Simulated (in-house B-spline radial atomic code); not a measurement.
**Og⁺: excited configurations in jj coupling**

Aim: the energies of several excited configurations of Og⁺ above a reference configuration, each from its own self-consistent run.

Method: Dirac-Hartree-Fock, average of configuration, Fermi nucleus, basis-set limit. Code: in-house B-spline radial atomic code version 1.

### 1 What is computed

```
element       : oganesson (Z = 118)
charge        : +1
electrons     : 117
configuration : 1s2 2s2 2p6 3s2 3p6 3d10 4s2 4p6 4d10 4f14 5s2 5p6 5d10 5f14 6s2 6p6 6d10 7s2 7p-2 7p+3
Hamiltonian   : Dirac-Coulomb
nucleus       : Fermi, rms radius 6.135 fm
```

In configurations, a minus sign after the shell means j = l − 1/2 and a plus sign j = l + 1/2; the count of electrons follows.

The configuration is taken from the isoelectronic series, and need not be the lowest at this charge.

Settings, as recorded:

```ini
Z = 118
electrons = 117.0
configuration = 1s2 2s2 2p6 3s2 3p6 3d10 4s2 4p6 4d10 4f14 5s2 5p6 5d10 5f14 6s2 6p6 6d10 7s2 7p-2 7p+3
hamiltonian = dirac
method = hf
spin_polarised = False
nucleus = fermi
rms_radius = 6.1351936736526005
mass_number = 295
atomic_mass = 295.216178
speed_of_light = 137.035999084
```

This reference run was done before. Its total energy is -54806.141261 hartree, and its levels are (the highest eight at most):

| orbital | occupation | energy (eV) | <r> (bohr) |
| --- | --- | --- | --- |
| 5f5/2 | 6 | -185.33 | 0.6066 |
| 5f7/2 | 8 | -175.25 | 0.6203 |
| 6p3/2 | 4 | -122.85 | 1.061 |
| 6d3/2 | 4 | -56.147 | 1.264 |
| 6d5/2 | 6 | -48.721 | 1.337 |
| 7s1/2 | 2 | -43.031 | 1.815 |
| 7p1/2 | 2 | -27.909 | 2.040 |
| 7p3/2 | 3 | -15.688 | 2.780 |

### 2 1s2 2s2 2p6 3s2 3p6 3d10 4s2 4p6 4d10 4f14 5s2 5p6 5d-4 5d+5 5f14 6s2 6p6 6d10 7s2 7p-1 7p+4 9f+1

Settings, as recorded:

```ini
Z = 118
electrons = 117.0
configuration = 1s2 2s2 2p6 3s2 3p6 3d10 4s2 4p6 4d10 4f14 5s2 5p6 5d-4 5d+5 5f14 6s2 6p6 6d10 7s2 7p-1 7p+4 9f+1
hamiltonian = dirac
method = hf
spin_polarised = False
nucleus = fermi
rms_radius = 6.1351936736526005
mass_number = 295
atomic_mass = 295.216178
speed_of_light = 137.035999084
```

Results of the run (chosen fields of its result record, rounded):

```text
status: converged
iterations: 10
energy [hartree]: {"total": -54790.6771951, "kinetic": 83623.8377405, "nuclear": -156607.626305, "coulomb": 18938.6257228, "exact_exchange": -745.514353326}
breit [hartree]: {"gaunt": 109.8485, "retardation": -10.8544, "frequency_dependence": -3.194225}
qed [hartree]: {"uehling": -46.84673, "wichmann_kroll": 3.025731}
recoil [hartree]: 0.04428512
orbitals [hartree, bohr; first row names the columns]:
  - ["name", "occ", "eps", "<r>"]
  - ["1s1/2", 2.0, -8186.739, 0.0088238]
  - ["2s1/2", 2.0, -1720.2835, 0.03612]
  - ["2p1/2", 2.0, -1683.2193, 0.027434]
  - ["2p3/2", 4.0, -1140.0391, 0.041967]
  - ["3s1/2", 2.0, -472.64656, 0.096756]
  - ["3p1/2", 2.0, -453.19048, 0.088791]
  - ["3p3/2", 4.0, -319.78422, 0.11463]
  - ["3d3/2", 4.0, -288.11741, 0.097514]
  - ["3d5/2", 6.0, -267.12374, 0.1043]
  - ["4s1/2", 2.0, -142.38616, 0.20794]
  - ["4p1/2", 2.0, -132.4392, 0.20278]
  - ["4p3/2", 4.0, -93.422272, 0.24845]
  - ["4d3/2", 4.0, -77.675662, 0.23941]
  - ["4d5/2", 6.0, -71.731844, 0.25141]
  - ["4f5/2", 6.0, -51.202583, 0.23001]
  - ["4f7/2", 8.0, -49.442837, 0.2354]
  - ["5s1/2", 2.0, -41.193048, 0.40919]
  - ["5p1/2", 2.0, -36.513821, 0.41339]
  - ["5p3/2", 4.0, -24.852357, 0.49829]
  - ["5d3/2", 4.0, -17.926925, 0.52035]
  - ["5d5/2", 5.0, -16.306505, 0.5468]
  - ["5f5/2", 6.0, -7.7241146, 0.60011]
  - ["5f7/2", 8.0, -7.2839563, 0.61417]
  - ["6s1/2", 2.0, -10.064227, 0.80536]
  - ["6p1/2", 2.0, -8.133044, 0.84378]
  - ["6p3/2", 4.0, -5.1829161, 1.041]
  - ["6d3/2", 4.0, -2.6449677, 1.2173]
  - ["6d5/2", 6.0, -2.3588584, 1.2904]
  - ["7s1/2", 2.0, -2.0224543, 1.7476]
  - ["7p1/2", 1.0, -1.4635263, 1.9208]
  - ["7p3/2", 4.0, -0.90443657, 2.5115]
  - ["9f7/2", 1.0, -0.046256423, 28.731]
sum_r [bohr^k]: {"-1": 1328.756, "1": 90.93677, "2": 1033.143}
energy_minus_base [hartree]: 15.4640659
```

It took 6.9 s on 1 thread, shared host.

energy_minus_base is the energy less that of the reference run.

### 3 Configuration 1s2 2s2 2p6 3s2 3p6 3d10 4s2 4p6 4d10 4f14 5s2 5p6 5d10 5f14 6s2 6p-2 6p+3 6d10 7s2 7p-2 7p+3 11d+1

Settings, as recorded:

```ini
Z = 118
electrons = 117.0
configuration = 1s2 2s2 2p6 3s2 3p6 3d10 4s2 4p6 4d10 4f14 5s2 5p6 5d10 5f14 6s2 6p-2 6p+3 6d10 7s2 7p-2 7p+3 11d+1
hamiltonian = dirac
method = hf
spin_polarised = False
nucleus = fermi
rms_radius = 6.1351936736526005
mass_number = 295
atomic_mass = 295.216178
speed_of_light = 137.035999084
```

Main fields:

```text
status: converged
iterations: 12
energy [hartree]: {"total": -54801.8052888, "kinetic": 83634.0513314, "nuclear": -156671.973641, "coulomb": 18983.4430622, "exact_exchange": -747.326041173}
breit [hartree]: {"gaunt": 109.8575, "retardation": -10.85565, "frequency_dependence": -3.190187}
qed [hartree]: {"uehling": -46.84612, "wichmann_kroll": 3.025694}
recoil [hartree]: 0.04426376
orbitals [hartree, bohr; first row names the columns]:
  - ["name", "occ", "eps", "<r>"]
  - ["1s1/2", 2.0, -8186.1831, 0.0088238]
  - ["2s1/2", 2.0, -1719.7118, 0.036121]
  - ["2p1/2", 2.0, -1682.6496, 0.027434]
  - ["2p3/2", 4.0, -1139.4737, 0.041968]
  - ["3s1/2", 2.0, -472.10711, 0.09676]
  - ["3p1/2", 2.0, -452.64875, 0.088794]
  - ["3p3/2", 4.0, -319.25298, 0.11464]
  - ["3d3/2", 4.0, -287.57271, 0.097522]
  - ["3d5/2", 6.0, -266.59706, 0.1043]
  - ["4s1/2", 2.0, -141.88848, 0.20797]
  - ["4p1/2", 2.0, -131.93899, 0.2028]
  - ["4p3/2", 4.0, -92.935342, 0.24852]
  - ["4d3/2", 4.0, -77.18272, 0.23948]
  - ["4d5/2", 6.0, -71.265317, 0.25121]
  - ["4f5/2", 6.0, -50.708893, 0.23011]
  - ["4f7/2", 8.0, -48.95884, 0.23552]
  - ["5s1/2", 2.0, -40.787284, 0.40991]
  - ["5p1/2", 2.0, -36.094642, 0.41401]
  - ["5p3/2", 4.0, -24.558984, 0.5003]
  - ["5d3/2", 4.0, -17.569964, 0.52237]
  - ["5d5/2", 6.0, -15.971337, 0.54616]
  - ["5f5/2", 6.0, -7.41032, 0.60537]
  - ["5f7/2", 8.0, -7.0348316, 0.61866]
  - ["6s1/2", 2.0, -9.8103299, 0.8082]
  - ["6p1/2", 2.0, -7.9339822, 0.84772]
  - ["6p3/2", 3.0, -4.8688714, 1.0282]
  - ["6d3/2", 4.0, -2.5544506, 1.2406]
  - ["6d5/2", 6.0, -2.2398448, 1.3134]
  - ["7s1/2", 2.0, -1.9905279, 1.7628]
  - ["7p1/2", 2.0, -1.4083324, 1.9482]
  - ["7p3/2", 3.0, -1.0749737, 2.5679]
  - ["11d5/2", 1.0, -0.041133942, 35.12]
sum_r [bohr^k]: {"-1": 1329.301, "1": 96.78617, "2": 1456.773}
energy_minus_base [hartree]: 4.33597216
```

It took 7.9 s on 1 thread, shared host.

### 4 Run with 1s2 2s2 2p6 3s2 3p6 3d10 4s2 4p6 4d10 4f14 5s2 5p6 5d10 5f-6 5f+7 6s2 6p6 6d10 6f-1 7s2 7p-1 7p+4

Settings, as recorded:

```ini
Z = 118
electrons = 117.0
configuration = 1s2 2s2 2p6 3s2 3p6 3d10 4s2 4p6 4d10 4f14 5s2 5p6 5d10 5f-6 5f+7 6s2 6p6 6d10 6f-1 7s2 7p-1 7p+4
hamiltonian = dirac
method = hf
spin_polarised = False
nucleus = fermi
rms_radius = 6.1351936736526005
mass_number = 295
atomic_mass = 295.216178
speed_of_light = 137.035999084
```

Main fields:

```text
status: converged
iterations: 11
energy [hartree]: {"total": -54799.6548325, "kinetic": 83632.9762909, "nuclear": -156647.404778, "coulomb": 18961.3029815, "exact_exchange": -746.529326549}
breit [hartree]: {"gaunt": 109.8801, "retardation": -10.86016, "frequency_dependence": -3.195024}
qed [hartree]: {"uehling": -46.84568, "wichmann_kroll": 3.025664}
recoil [hartree]: 0.04427189
orbitals [hartree, bohr; first row names the columns]:
  - ["name", "occ", "eps", "<r>"]
  - ["1s1/2", 2.0, -8186.3947, 0.0088238]
  - ["2s1/2", 2.0, -1719.9602, 0.036121]
  - ["2p1/2", 2.0, -1682.8809, 0.027434]
  - ["2p3/2", 4.0, -1139.7324, 0.041969]
  - ["3s1/2", 2.0, -472.40582, 0.09676]
  - ["3p1/2", 2.0, -452.94271, 0.088797]
  - ["3p3/2", 4.0, -319.55015, 0.11464]
  - ["3d3/2", 4.0, -287.8739, 0.097524]
  - ["3d5/2", 6.0, -266.88439, 0.1043]
  - ["4s1/2", 2.0, -142.17819, 0.20794]
  - ["4p1/2", 2.0, -132.22442, 0.20278]
  - ["4p3/2", 4.0, -93.216004, 0.24846]
  - ["4d3/2", 4.0, -77.460877, 0.23943]
  - ["4d5/2", 6.0, -71.538739, 0.25114]
  - ["4f5/2", 6.0, -50.995339, 0.23003]
  - ["4f7/2", 8.0, -49.22461, 0.23571]
  - ["5s1/2", 2.0, -41.032263, 0.40945]
  - ["5p1/2", 2.0, -36.336443, 0.41362]
  - ["5p3/2", 4.0, -24.748767, 0.49858]
  - ["5d3/2", 4.0, -17.76754, 0.52084]
  - ["5d5/2", 6.0, -16.09819, 0.54454]
  - ["5f5/2", 6.0, -7.5729933, 0.60117]
  - ["5f7/2", 7.0, -7.1795626, 0.61434]
  - ["6s1/2", 2.0, -9.9363076, 0.80593]
  - ["6p1/2", 2.0, -8.0045186, 0.84467]
  - ["6p3/2", 4.0, -5.0618374, 1.042]
  - ["6d3/2", 4.0, -2.5285926, 1.2193]
  - ["6d5/2", 6.0, -2.242895, 1.2941]
  - ["6f5/2", 1.0, -0.13565797, 7.1534]
  - ["7s1/2", 2.0, -1.9088726, 1.7495]
  - ["7p1/2", 1.0, -1.3518434, 1.9247]
  - ["7p3/2", 4.0, -0.79334354, 2.523]
sum_r [bohr^k]: {"-1": 1329.093, "1": 69.38261, "2": 139.1788}
energy_minus_base [hartree]: 6.48642846
```

Wall time 2.5 s (1 thread, shared host).

### 5 Configuration 1s2 2s2 2p6 3s2 3p6 3d10 4s2 4p6 4d10 4f14 5s2 5p6 5d-4 5d+5 5f14 6s2 6p6 6d10 7s2 7p-2 7p+3 7g-1

Settings, as recorded:

```ini
Z = 118
electrons = 117.0
configuration = 1s2 2s2 2p6 3s2 3p6 3d10 4s2 4p6 4d10 4f14 5s2 5p6 5d-4 5d+5 5f14 6s2 6p6 6d10 7s2 7p-2 7p+3 7g-1
hamiltonian = dirac
method = hf
spin_polarised = False
nucleus = fermi
rms_radius = 6.1351936736526005
mass_number = 295
atomic_mass = 295.216178
speed_of_light = 137.035999084
```

Main fields:

```text
status: converged
iterations: 10
energy [hartree]: {"total": -54791.1508721, "kinetic": 83626.5222696, "nuclear": -156617.151866, "coulomb": 18945.2022448, "exact_exchange": -745.723520026}
breit [hartree]: {"gaunt": 109.8535, "retardation": -10.85441, "frequency_dependence": -3.193173}
qed [hartree]: {"uehling": -46.84818, "wichmann_kroll": 3.025839}
recoil [hartree]: 0.04427757
orbitals [hartree, bohr; first row names the columns]:
  - ["name", "occ", "eps", "<r>"]
  - ["1s1/2", 2.0, -8186.6688, 0.0088238]
  - ["2s1/2", 2.0, -1720.2226, 0.036121]
  - ["2p1/2", 2.0, -1683.16, 0.027434]
  - ["2p3/2", 4.0, -1139.9786, 0.041967]
  - ["3s1/2", 2.0, -472.58715, 0.096756]
  - ["3p1/2", 2.0, -453.13339, 0.08879]
  - ["3p3/2", 4.0, -319.72456, 0.11463]
  - ["3d3/2", 4.0, -288.05876, 0.097514]
  - ["3d5/2", 6.0, -267.06466, 0.1043]
  - ["4s1/2", 2.0, -142.32678, 0.20794]
  - ["4p1/2", 2.0, -132.38265, 0.20277]
  - ["4p3/2", 4.0, -93.362643, 0.24845]
  - ["4d3/2", 4.0, -77.617323, 0.23941]
  - ["4d5/2", 6.0, -71.672732, 0.25141]
  - ["4f5/2", 6.0, -51.144096, 0.23001]
  - ["4f7/2", 8.0, -49.383897, 0.2354]
  - ["5s1/2", 2.0, -41.133527, 0.4092]
  - ["5p1/2", 2.0, -36.458717, 0.41335]
  - ["5p3/2", 4.0, -24.792653, 0.49835]
  - ["5d3/2", 4.0, -17.87036, 0.52041]
  - ["5d5/2", 5.0, -16.2479, 0.5468]
  - ["5f5/2", 6.0, -7.66736, 0.60014]
  - ["5f7/2", 8.0, -7.2257009, 0.6142]
  - ["6s1/2", 2.0, -10.005315, 0.80539]
  - ["6p1/2", 2.0, -8.0840995, 0.8425]
  - ["6p3/2", 4.0, -5.1234844, 1.0442]
  - ["6d3/2", 4.0, -2.606793, 1.2263]
  - ["6d5/2", 6.0, -2.3063021, 1.2928]
  - ["7s1/2", 2.0, -2.0069763, 1.7491]
  - ["7p1/2", 2.0, -1.4127158, 1.9371]
  - ["7p3/2", 3.0, -0.89272049, 2.536]
  - ["7g7/2", 1.0, -0.040849417, 31.705]
sum_r [bohr^k]: {"-1": 1328.837, "1": 93.4909, "2": 1212.385}
energy_minus_base [hartree]: 14.9903889
```

It took 7.4 s on 1 thread, shared host.

### 6 Configuration 1s2 2s2 2p6 3s2 3p6 3d10 4s2 4p6 4d10 4f14 5s2 5p6 5d-3 5d+6 5f14 6s2 6p6 6d10 7s2 7p-1 7p+4 11p-1

Settings, as recorded:

```ini
Z = 118
electrons = 117.0
configuration = 1s2 2s2 2p6 3s2 3p6 3d10 4s2 4p6 4d10 4f14 5s2 5p6 5d-3 5d+6 5f14 6s2 6p6 6d10 7s2 7p-1 7p+4 11p-1
hamiltonian = dirac
method = hf
spin_polarised = False
nucleus = fermi
rms_radius = 6.1351936736526005
mass_number = 295
atomic_mass = 295.216178
speed_of_light = 137.035999084
```

Main fields:

```text
status: converged
iterations: 11
energy [hartree]: {"total": -54789.1187568, "kinetic": 83619.0832384, "nuclear": -156597.274896, "coulomb": 18934.4655776, "exact_exchange": -745.392677037}
breit [hartree]: {"gaunt": 109.8295, "retardation": -10.85432, "frequency_dependence": -3.195461}
qed [hartree]: {"uehling": -46.84713, "wichmann_kroll": 3.025755}
recoil [hartree]: 0.04429311
orbitals [hartree, bohr; first row names the columns]:
  - ["name", "occ", "eps", "<r>"]
  - ["1s1/2", 2.0, -8186.8293, 0.0088238]
  - ["2s1/2", 2.0, -1720.3616, 0.03612]
  - ["2p1/2", 2.0, -1683.2847, 0.027433]
  - ["2p3/2", 4.0, -1140.1279, 0.041967]
  - ["3s1/2", 2.0, -472.70367, 0.096754]
  - ["3p1/2", 2.0, -453.2399, 0.088791]
  - ["3p3/2", 4.0, -319.84306, 0.11463]
  - ["3d3/2", 4.0, -288.14831, 0.097522]
  - ["3d5/2", 6.0, -267.19454, 0.10429]
  - ["4s1/2", 2.0, -142.43596, 0.20794]
  - ["4p1/2", 2.0, -132.46119, 0.2028]
  - ["4p3/2", 4.0, -93.476044, 0.24843]
  - ["4d3/2", 4.0, -77.681829, 0.23967]
  - ["4d5/2", 6.0, -71.803496, 0.25111]
  - ["4f5/2", 6.0, -51.234641, 0.22997]
  - ["4f7/2", 8.0, -49.499168, 0.23539]
  - ["5s1/2", 2.0, -41.220217, 0.40913]
  - ["5p1/2", 2.0, -36.419059, 0.41296]
  - ["5p3/2", 4.0, -24.946288, 0.49818]
  - ["5d3/2", 3.0, -17.928772, 0.5228]
  - ["5d5/2", 6.0, -16.341512, 0.54378]
  - ["5f5/2", 6.0, -7.650841, 0.60096]
  - ["5f7/2", 8.0, -7.3690775, 0.61277]
  - ["6s1/2", 2.0, -10.076341, 0.80503]
  - ["6p1/2", 2.0, -8.119815, 0.84449]
  - ["6p3/2", 4.0, -5.1942965, 1.0402]
  - ["6d3/2", 4.0, -2.6394244, 1.2168]
  - ["6d5/2", 6.0, -2.3697986, 1.2907]
  - ["7s1/2", 2.0, -2.0274185, 1.7467]
  - ["7p1/2", 1.0, -1.465723, 1.9292]
  - ["7p3/2", 4.0, -0.90807765, 2.5071]
  - ["11p1/2", 1.0, -0.059629684, 25.149]
sum_r [bohr^k]: {"-1": 1328.668, "1": 87.34842, "2": 783.5596}
energy_minus_base [hartree]: 17.0225042
```

Wall time 4.6 s (1 thread, shared host).

### 7 Run with 1s2 2s2 2p6 3s2 3p6 3d10 4s2 4p6 4d10 4f14 5s2 5p6 5d10 5f14 6s2 6p6 6d10 7s2 7p-1 7p+3 10p-1

Settings, as recorded:

```ini
Z = 118
electrons = 117.0
configuration = 1s2 2s2 2p6 3s2 3p6 3d10 4s2 4p6 4d10 4f14 5s2 5p6 5d10 5f14 6s2 6p6 6d10 7s2 7p-1 7p+3 10p-1
hamiltonian = dirac
method = hf
spin_polarised = False
nucleus = fermi
rms_radius = 6.1351936736526005
mass_number = 295
atomic_mass = 295.216178
speed_of_light = 137.035999084
```

Main fields:

```text
status: converged
iterations: 11
energy [hartree]: {"total": -54805.2351783, "kinetic": 83634.9719335, "nuclear": -156704.717623, "coulomb": 19012.7188085, "exact_exchange": -748.20829687}
breit [hartree]: {"gaunt": 109.8614, "retardation": -10.85761, "frequency_dependence": -3.193618}
qed [hartree]: {"uehling": -46.84353, "wichmann_kroll": 3.025524}
recoil [hartree]: 0.04426729
orbitals [hartree, bohr; first row names the columns]:
  - ["name", "occ", "eps", "<r>"]
  - ["1s1/2", 2.0, -8185.8918, 0.0088238]
  - ["2s1/2", 2.0, -1719.4231, 0.036121]
  - ["2p1/2", 2.0, -1682.3538, 0.027434]
  - ["2p3/2", 4.0, -1139.1882, 0.041968]
  - ["3s1/2", 2.0, -471.82825, 0.09676]
  - ["3p1/2", 2.0, -452.36487, 0.088795]
  - ["3p3/2", 4.0, -318.9764, 0.11464]
  - ["3d3/2", 4.0, -287.29122, 0.097523]
  - ["3d5/2", 6.0, -266.31729, 0.1043]
  - ["4s1/2", 2.0, -141.61503, 0.20797]
  - ["4p1/2", 2.0, -131.65931, 0.20281]
  - ["4p3/2", 4.0, -92.664691, 0.24851]
  - ["4d3/2", 4.0, -76.905606, 0.23948]
  - ["4d5/2", 6.0, -70.990877, 0.25122]
  - ["4f5/2", 6.0, -50.432248, 0.23012]
  - ["4f7/2", 8.0, -48.683298, 0.23553]
  - ["5s1/2", 2.0, -40.524582, 0.4099]
  - ["5p1/2", 2.0, -35.820752, 0.41409]
  - ["5p3/2", 4.0, -24.302318, 0.49979]
  - ["5d3/2", 4.0, -17.301338, 0.5226]
  - ["5d5/2", 6.0, -15.710072, 0.54665]
  - ["5f5/2", 6.0, -7.1490999, 0.60651]
  - ["5f7/2", 8.0, -6.7796747, 0.62025]
  - ["6s1/2", 2.0, -9.6234555, 0.81214]
  - ["6p1/2", 2.0, -7.7076815, 0.8528]
  - ["6p3/2", 4.0, -4.8529054, 1.059]
  - ["6d3/2", 4.0, -2.3821928, 1.2512]
  - ["6d5/2", 6.0, -2.1202732, 1.3284]
  - ["7s1/2", 2.0, -1.855766, 1.7872]
  - ["7p1/2", 1.0, -1.3353101, 1.9926]
  - ["7p3/2", 3.0, -0.82793572, 2.6105]
  - ["10p1/2", 1.0, -0.086397847, 17.373]
sum_r [bohr^k]: {"-1": 1329.579, "1": 78.63479, "2": 411.9063}
energy_minus_base [hartree]: 0.906082675
```

Wall time 4.7 s (1 thread, shared host).

### 8 Energies above the reference

| net move | configuration | energy above the reference (eV) | largest <r> (bohr) |
| --- | --- | --- | --- |
| 7p1/2 → 10p1/2 | 1s2 2s2 2p6 3s2 3p6 3d10 4s2 4p6 4d10 4f14 5s2 5p6 5d10 5f14 6s2 6p6 6d10 7s2 7p-1 7p+3 10p-1 | 24.656 | 17.4 |
| 6p3/2 → 11d5/2 | 1s2 2s2 2p6 3s2 3p6 3d10 4s2 4p6 4d10 4f14 5s2 5p6 5d10 5f14 6s2 6p-2 6p+3 6d10 7s2 7p-2 7p+3 11d+1 | 117.99 | 35.1 |
| 5f7/2, 7p1/2 → 6f5/2, 7p3/2 | 1s2 2s2 2p6 3s2 3p6 3d10 4s2 4p6 4d10 4f14 5s2 5p6 5d10 5f-6 5f+7 6s2 6p6 6d10 6f-1 7s2 7p-1 7p+4 | 176.50 | 7.15 |
| 5d5/2 → 7g7/2 | 1s2 2s2 2p6 3s2 3p6 3d10 4s2 4p6 4d10 4f14 5s2 5p6 5d-4 5d+5 5f14 6s2 6p6 6d10 7s2 7p-2 7p+3 7g-1 | 407.91 | 31.7 |
| 5d5/2, 7p1/2 → 7p3/2, 9f7/2 | 1s2 2s2 2p6 3s2 3p6 3d10 4s2 4p6 4d10 4f14 5s2 5p6 5d-4 5d+5 5f14 6s2 6p6 6d10 7s2 7p-1 7p+4 9f+1 | 420.80 | 28.7 |
| 5d3/2, 7p1/2 → 11p1/2, 7p3/2 | 1s2 2s2 2p6 3s2 3p6 3d10 4s2 4p6 4d10 4f14 5s2 5p6 5d-3 5d+6 5f14 6s2 6p6 6d10 7s2 7p-1 7p+4 11p-1 | 463.21 | 25.1 |

What this shows: The energies run from 24.656 eV (7p1/2 → 10p1/2) to 463.21 eV (5d3/2, 7p1/2 → 11p1/2, 7p3/2). Koopmans' estimate of the ionisation threshold is 15.688 eV; 6 configurations exceed it by over 2 % and could autoionise. Two partly filled shells share a symmetry and can mix in the average, which may lower the energy, for: 7p1/2 → 10p1/2; 6p3/2 → 11d5/2; 5d3/2, 7p1/2 → 11p1/2, 7p3/2. These are averages over configurations, without correlation, not spectroscopic levels.
